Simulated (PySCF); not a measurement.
# C6H12S: a tour of settings, part 2 of 2

PySCF 2.14.0. Atoms count from 0. Earlier steps stand in the parts before.

### 5 J couplings: PBE0/pcseg-1 in chloroform

Job settings and geometry (Å):

```
{"job": {"kind": "j", "xc": "PBE0", "basis": "pcseg-1", "solvent": "chloroform", "scf": {"aux": "def2-universal-jkfit"}, "grid": 3}, "charge": 0, "multiplicity": 1}
C      3.052184    -0.458862     0.396519
S      2.522306     0.155134    -1.227644
C      0.853750     0.760352    -0.814279
C     -0.143316    -0.363264    -0.564762
C     -1.526138     0.188161    -0.309225
C     -2.510648    -0.609289     0.491125
C     -1.905988     0.633331     1.070731
H      2.462191    -1.325497     0.679925
H      2.953010     0.334991     1.131688
H      4.094015    -0.743257     0.295801
H      0.552515     1.354626    -1.676668
H      0.940782     1.415685     0.053281
H      0.171970    -0.951453     0.299341
H     -0.159504    -1.023977    -1.435589
H     -1.920544     0.767039    -1.135877
H     -3.549354    -0.590506     0.199678
H     -2.189310    -1.561196     0.885801
H     -1.178325     0.520064     1.860347
H     -2.529399     1.507170     1.180614
```

With the program's defaults for keys left out, this is: PBE0/pcseg-1 indirect spin-spin coupling, non-relativistic, IEF-PCM chloroform.

Standard output:

```text
final grid: 221288 points
cycle   1  E = -633.5024529390  dE =  7.287e-01  |g| = 3.130e-01  |ddm| = 4.201e+00
cycle   2  E = -633.5058020419  dE = -3.349e-03  |g| = 3.142e-01  |ddm| = 7.126e-01
cycle   3  E = -633.5321863598  dE = -2.638e-02  |g| = 3.373e-02  |ddm| = 3.431e-01
cycle   4  E = -633.5324439962  dE = -2.576e-04  |g| = 1.315e-02  |ddm| = 6.754e-02
cycle   5  E = -633.5324918100  dE = -4.781e-05  |g| = 3.819e-03  |ddm| = 2.406e-02
cycle   6  E = -633.5324953931  dE = -3.583e-06  |g| = 7.296e-04  |ddm| = 4.280e-03
cycle   7  E = -633.5324955216  dE = -1.285e-07  |g| = 1.928e-04  |ddm| = 9.659e-04
cycle   8  E = -633.5324955314  dE = -9.872e-09  |g| = 3.941e-05  |ddm| = 2.766e-04
cycle   9  E = -633.5324955318  dE = -3.481e-10  |g| = 1.580e-05  |ddm| = 5.532e-05
converged SCF energy = -633.5324955318

Indirect spin-spin couplings (Hz)
  i      j    bonds     total        FC       PSO       DSO        SD
  0 C    1 S    1     -7.968    -9.344     1.344     0.031         -
  0 C    2 C    2     -0.484    -0.478    -0.016     0.010         -
  0 C    3 C    3      0.540     0.552    -0.033     0.021         -
  0 C    7 H    1    142.545   141.274     0.545     0.726         -
  0 C    8 H    1    142.342   141.078     0.543     0.722         -
  0 C    9 H    1    141.318   140.046     0.589     0.683         -
  0 C   10 H    3      6.548     6.804     0.206    -0.462         -
  0 C   11 H    3      3.125     2.973     0.005     0.147         -
  1 S    2 C    1     -6.725    -7.776     1.010     0.041         -
  1 S    3 C    2      0.536     0.804    -0.272     0.005         -
  1 S    4 C    3      1.224     1.375    -0.140    -0.011         -
  1 S    7 H    2     -0.139    -0.172     0.085    -0.052         -
  1 S    8 H    2     -0.397    -0.500     0.157    -0.053         -
  1 S    9 H    2      4.481     3.987     0.539    -0.046         -
  1 S   10 H    2      4.609     4.343     0.285    -0.020         -
  1 S   11 H    2     -0.726    -0.687    -0.007    -0.031         -
  1 S   12 H    3      0.528     0.551    -0.031     0.008         -
  1 S   13 H    3      0.296     0.384    -0.110     0.022         -
  1 S   14 H    4     -0.207    -0.113    -0.047    -0.047         -
  2 C    3 C    1     46.580    46.961    -0.633     0.251         -
  2 C    4 C    2      0.477     0.537    -0.124     0.064         -
  2 C    5 C    3      5.772     5.837    -0.014    -0.051         -
  2 C    6 C    3      1.130     1.125    -0.010     0.014         -
  2 C    7 H    3      0.866     0.829    -0.006     0.042         -
  2 C    8 H    3      2.431     2.324    -0.037     0.145         -
  2 C    9 H    3      7.511     7.774     0.176    -0.439         -
  2 C   10 H    1    145.468   144.122     0.347     1.000         -
  2 C   11 H    1    146.715   145.402     0.281     1.032         -
  2 C   12 H    2     -4.254    -4.331     0.045     0.032         -
  2 C   13 H    2     -4.036    -4.107     0.064     0.007         -
  2 C   14 H    3      1.754     1.580     0.053     0.121         -
  2 C   15 H    4      0.890     0.937     0.212    -0.260         -
  2 C   16 H    4     -0.548    -0.525     0.146    -0.170         -
  3 C    4 C    1     54.439    54.805    -0.630     0.264         -
  3 C    5 C    2     -0.586    -0.445    -0.141     0.000         -
  3 C    6 C    2     -1.406    -1.274    -0.133     0.002         -
  3 C    7 H    4      0.439     0.296    -0.148     0.291         -
  3 C    8 H    4      0.363     0.351     0.012    -0.000         -
  3 C    9 H    4     -0.315    -0.191     0.130    -0.254         -
  3 C   10 H    2     -2.829    -2.875     0.077    -0.031         -
  3 C   11 H    2     -1.132    -1.206     0.094    -0.020         -
  3 C   12 H    1    140.133   138.536     0.528     1.069         -
  3 C   13 H    1    142.259   140.737     0.520     1.002         -
  3 C   14 H    2      0.135     0.120     0.114    -0.099         -
  3 C   15 H    3      2.361     2.489     0.235    -0.363         -
  3 C   16 H    3      4.197     4.107    -0.031     0.120         -
  3 C   17 H    3      4.463     4.401    -0.062     0.124         -
  3 C   18 H    3      2.054     2.187     0.236    -0.369         -
  4 C    5 C    1     24.907    25.611    -0.918     0.213         -
  4 C    6 C    1     24.317    25.020    -0.920     0.216         -
  4 C   10 H    3      2.499     2.386    -0.072     0.185         -
  4 C   11 H    3      1.112     1.030    -0.079     0.161         -
  4 C   12 H    2     -4.448    -4.550     0.072     0.030         -
  4 C   13 H    2     -3.560    -3.612     0.039     0.014         -
  4 C   14 H    1    159.683   158.168     0.413     1.102         -
  4 C   15 H    2     -1.574    -1.607     0.311    -0.278         -
  4 C   16 H    2     -2.105    -2.143     0.290    -0.252         -
  4 C   17 H    2     -2.048    -2.095     0.287    -0.240         -
  4 C   18 H    2     -1.694    -1.740     0.317    -0.271         -
  5 C    6 C    1     23.891    24.346    -0.637     0.182         -
  5 C   10 H    4     -0.273    -0.190     0.157    -0.240         -
  5 C   11 H    4     -0.240    -0.194     0.143    -0.188         -
  5 C   12 H    3      2.074     1.943     0.011     0.119         -
  5 C   13 H    3      0.716     0.752     0.068    -0.103         -
  5 C   14 H    2     -1.982    -1.983     0.285    -0.284         -
  5 C   15 H    1    164.345   162.965     0.565     0.814         -
  5 C   16 H    1    163.344   161.950     0.544     0.850         -
  5 C   17 H    2     -2.267    -2.296     0.352    -0.323         -
  5 C   18 H    2     -2.337    -2.374     0.393    -0.357         -
  6 C   12 H    3      2.216     2.081     0.022     0.113         -
  6 C   13 H    3      7.413     7.592     0.241    -0.420         -
  6 C   14 H    2     -1.458    -1.465     0.281    -0.274         -
  6 C   15 H    2     -2.260    -2.298     0.395    -0.357         -
  6 C   16 H    2     -2.204    -2.226     0.352    -0.331         -
  6 C   17 H    1    161.580   160.153     0.550     0.878         -
  6 C   18 H    1    163.074   161.685     0.559     0.831         -
  7 H    8 H    2     -8.572    -8.193     2.139    -2.518         -
  7 H    9 H    2    -12.027   -11.669     2.186    -2.544         -
  7 H   10 H    4     -1.347    -0.607     0.894    -1.634         -
  7 H   12 H    5      0.925    -0.185    -1.932     3.042         -
  7 H   13 H    5      0.267     0.079    -0.220     0.408         -
  7 H   14 H    6     -0.197     0.034     0.497    -0.728         -
  7 H   16 H    7      0.235     0.004    -0.354     0.586         -
  7 H   17 H    7      0.277     0.005    -0.451     0.723         -
  7 H   18 H    7     -0.151    -0.002     0.360    -0.510         -
  8 H    9 H    2    -12.397   -12.007     2.199    -2.589         -
  8 H   10 H    4     -0.837    -0.284     0.693    -1.245         -
  8 H   11 H    4      1.068     0.231    -1.188     2.025         -
  8 H   12 H    5      0.332     0.027    -0.444     0.750         -
  8 H   13 H    5     -0.436    -0.028     0.644    -1.051         -
  8 H   14 H    6     -0.236    -0.008     0.438    -0.667         -
  8 H   15 H    7     -0.198    -0.002     0.440    -0.636         -
  8 H   17 H    7      0.331     0.007    -0.566     0.890         -
  9 H   11 H    4     -0.964    -0.387     0.715    -1.292         -
  9 H   12 H    5     -0.353    -0.097     0.404    -0.660         -
  9 H   13 H    5     -0.398     0.069     0.533    -1.000         -
  9 H   14 H    6     -0.269     0.126     0.597    -0.992         -
  9 H   15 H    7     -0.270     0.002     0.498    -0.770         -
  9 H   16 H    7     -0.164    -0.009     0.274    -0.428         -
  9 H   18 H    7     -0.274     0.000     0.484    -0.758         -
 10 H   11 H    2    -12.471   -12.408     1.707    -1.770         -
 10 H   12 H    3      9.945    10.762     1.701    -2.518         -
 10 H   13 H    3      2.298     2.119     0.278    -0.099         -
 10 H   14 H    4      0.458    -0.176    -0.922     1.557         -
 10 H   15 H    5     -0.249    -0.041     0.598    -0.806         -
 10 H   16 H    5     -0.291     0.012     0.773    -1.076         -
 10 H   17 H    5     -0.167     0.026     0.510    -0.703         -
 11 H   12 H    3      2.662     2.446     0.114     0.101         -
 11 H   13 H    3      9.074     9.876     1.742    -2.544         -
 11 H   14 H    4     -0.189    -0.157     0.281    -0.313         -
 11 H   15 H    5     -0.229     0.053     0.775    -1.058         -
 11 H   17 H    5      0.579     0.004    -0.965     1.540         -
 11 H   18 H    5      0.167     0.084    -0.060     0.142         -
 12 H   13 H    2    -12.399   -12.299     1.532    -1.632         -
 12 H   14 H    3      7.433     8.310     1.756    -2.633         -
 12 H   15 H    4     -0.715    -0.260     1.032    -1.487         -
 12 H   16 H    4      0.385    -0.265    -1.092     1.742         -
 12 H   17 H    4      0.308    -0.332    -1.074     1.714         -
 12 H   18 H    4     -0.793    -0.329     1.052    -1.516         -
 13 H   14 H    3      1.745     1.729     0.266    -0.250         -
 13 H   15 H    4     -0.463    -0.167     0.618    -0.914         -
 13 H   16 H    4     -0.234    -0.269     0.011     0.024         -
 13 H   17 H    4     -1.070    -0.624     1.007    -1.454         -
 13 H   18 H    4      0.386     0.921     1.218    -1.752         -
 14 H   15 H    3      6.243     6.240     0.223    -0.221         -
 14 H   16 H    3      2.520     3.415     1.814    -2.709         -
 14 H   17 H    3      2.663     3.546     1.799    -2.681         -
 14 H   18 H    3      5.997     5.987     0.207    -0.197         -
 15 H   16 H    2     -6.807    -6.094     2.247    -2.960         -
 15 H   17 H    3      3.224     4.126     1.857    -2.759         -
 15 H   18 H    3      6.690     6.761     0.392    -0.463         -
 16 H   17 H    3      6.887     6.893     0.256    -0.262         -
 16 H   18 H    3      3.221     4.130     1.867    -2.776         -
 17 H   18 H    2     -6.827    -6.147     2.198    -2.879         -
```

It took 21 s on 1 thread of AMD EPYC 9R45, shared host; peak memory 0.93 GiB.

This basis has no tight s functions, so the Fermi-contact terms are rough.

In short: J(C5,H15) 163.7 Hz, J(C5,H16) 162.5 Hz, J(C4,H14) 159.7 Hz (means over like pairs).

### 6 Nuclear shieldings: PBE0/6-31++G**

The job, as its differences from that of step 5:

```diff
@@ -1,2 +1,2 @@
-{"job": {"kind": "j", "xc": "PBE0", "basis": "pcseg-1", "solvent": "chloroform", "scf": {"aux": "def2-universal-jkfit"}, "grid": 3}, "charge": 0, "multiplicity": 1}
+{"job": {"kind": "nmr", "xc": "PBE0", "basis": "6-31++G**", "pop": false}, "charge": 0, "multiplicity": 1}
 C      3.052184    -0.458862     0.396519
```

Method: GIAO PBE0/6-31++G** NMR shielding, non-relativistic, gas phase.

Standard output:

```text
coarse grid: 15584 points
cycle   1  E = -633.6254007160  dE =  7.265e-01  |g| = 3.712e-01  |ddm| = 4.969e+00
cycle   2  E = -633.6258938993  dE = -4.932e-04  |g| = 3.904e-01  |ddm| = 2.966e+00
cycle   3  E = -633.6670897873  dE = -4.120e-02  |g| = 4.130e-02  |ddm| = 1.377e+00
cycle   4  E = -633.6674838192  dE = -3.940e-04  |g| = 1.689e-02  |ddm| = 2.484e-01
cycle   5  E = -633.6675627779  dE = -7.896e-05  |g| = 4.695e-03  |ddm| = 6.687e-02
cycle   6  E = -633.6675679326  dE = -5.155e-06  |g| = 1.222e-03  |ddm| = 2.602e-02
final grid: 143464 points
cycle   7  E = -633.5955764455  dE = -4.680e-05  |g| = 1.064e-02  |ddm| = 2.371e-01
cycle   8  E = -633.5955606369  dE =  1.581e-05  |g| = 1.316e-02  |ddm| = 6.457e-02
cycle   9  E = -633.5956070800  dE = -4.644e-05  |g| = 6.576e-04  |ddm| = 3.719e-02
cycle  10  E = -633.5956071891  dE = -1.092e-07  |g| = 2.210e-04  |ddm| = 4.580e-03
cycle  11  E = -633.5956072006  dE = -1.144e-08  |g| = 6.268e-05  |ddm| = 1.189e-03
cycle  12  E = -633.5956072016  dE = -9.863e-10  |g| = 1.624e-05  |ddm| = 4.797e-04
converged SCF energy = -633.5956072016

GIAO shielding tensors (ppm)
atom      isotropic    diamagn.    paramagn.     s11        s22        s33       span
  0 C      179.181     255.274     -76.093    160.313    178.028    199.203     38.891
  1 S      571.875    1044.092    -472.217    478.185    500.314    737.126    258.941
  2 C      159.220     256.963     -97.743    142.704    153.724    181.232     38.529
  3 C      159.160     250.859     -91.700    136.103    154.541    186.835     50.731
  4 C      184.168     255.508     -71.340    155.429    172.286    224.789     69.360
  5 C      192.319     252.017     -59.698    164.979    188.359    223.618     58.638
  6 C      191.548     250.574     -59.026    161.305    189.068    224.271     62.966
  7 H       29.482      32.349      -2.867     23.882     28.916     35.649     11.767
  8 H       30.127      31.353      -1.226     25.851     27.584     36.947     11.096
  9 H       29.958      29.603       0.355     24.848     26.870     38.158     13.310
 10 H       29.324      31.661      -2.337     23.156     29.982     34.833     11.677
 11 H       29.278      34.335      -5.057     23.110     31.270     33.455     10.344
 12 H       30.952      35.128      -4.177     24.755     32.188     35.913     11.157
 13 H       29.627      33.159      -3.532     23.820     30.645     34.415     10.596
 14 H       31.107      28.848       2.258     24.260     29.088     39.973     15.713
 15 H       31.324      28.463       2.861     25.248     26.713     42.011     16.763
 16 H       31.729      30.726       1.003     25.590     29.405     40.192     14.601
 17 H       31.858      31.503       0.355     26.452     29.294     39.827     13.375
 18 H       31.356      29.707       1.649     25.665     26.575     41.828     16.163
```

Run time: 17 s. Hardware: 1 thread of AMD EPYC 9R45, shared host; peak memory 0.87 GiB.

This run: δ C3 39.3, C2 39.2, C0 19.3, C4 14.3, H10 2.55, H7 2.00 ppm (means over like atoms).

### 7 Comparing the runs: spin-spin couplings

Couplings (Hz), each a mean over the pairs like the one named, with basis size and wall time:

```
                       run  C5–H15  C4–H14  C5–H16  C2–H10  C0–H7  C3–H12  C3–C4  functions  time
        mPW1PW91/def2-SVPD   203.3   201.4   199.5   175.6  175.0   165.6   92.3        243  38 s
PBE0/pcseg-1 in chloroform   163.7   159.7   162.5   146.1  142.1   141.2   54.4        162  21 s
```

### 8 Side by side: NMR shifts

Shifts (ppm) of some atoms, chosen among heavy atoms and hydrogens apart, means over like atoms, with basis size and wall time:

```
           run    C2    C3    C0    C4   C5   H12   H14  functions  time
 BP86/pcSseg-1  42.9  42.2  21.1  15.5  7.3  1.44  0.65        186  25 s
PBE0/6-31++G**  39.2  39.3  19.3  14.3  6.5  1.56  0.75        202  17 s
```

### 9 What came out

The summary covers parts 1 to 2.

```
                                                               quantity                                            value
                     largest coupling of the table (mPW1PW91/def2-SVPD)                         ¹J(C,H) C5–H15, 203.3 Hz
¹³C shifts against TMS (BP86/pcSseg-1, means over atoms taken as alike)                  42.9, 42.2, 21.1, 15.5, 7.3 ppm
 ¹H shifts against TMS (BP86/pcSseg-1, means over atoms taken as alike)          2.51, 2.05, 1.44, 0.65, 0.47, -0.02 ppm
                                        shieldings of S (BP86/pcSseg-1)                                     S1 508.1 ppm
                               range of J(C5,H15), mean over like pairs                                163.7 to 203.3 Hz
                                               range of the shift of C2                                 39.2 to 42.9 ppm
                                          property runs in this session  5, of which 1 failed and 0 gave unsound results
```

What this shows: Single values in the summary come from the first run of each kind that ended normally (mPW1PW91/def2-SVPD; BP86/pcSseg-1), which need not be the best level. Of the pairs tabulated at mPW1PW91/def2-SVPD, C5–H15 (mean over like pairs) couples most strongly (203.3 Hz; Fermi contact 201.8 Hz). Couplings across rotatable bonds belong to this one conformer; where others are populated, the observed values are averages, and the simulated multiplets take (2 J gauche + J anti)/3 across rotating chain bonds. At BP86/pcSseg-1: The largest span, 288 ppm, is at S1, where the paramagnetic term is -548 ppm. The coupling C5–H15, as a mean over pairs of its kind, runs from 163.7 Hz (PBE0/pcseg-1 in chloroform) to 203.3 Hz (mPW1PW91/def2-SVPD). Among the atoms with a shift in every run: In ppm, C2 moves most: its shift spreads over 3.7 ppm, from 39.2 (PBE0/6-31++G**) to 42.9 (BP86/pcSseg-1). Couplings from bases without tight functions are rough.
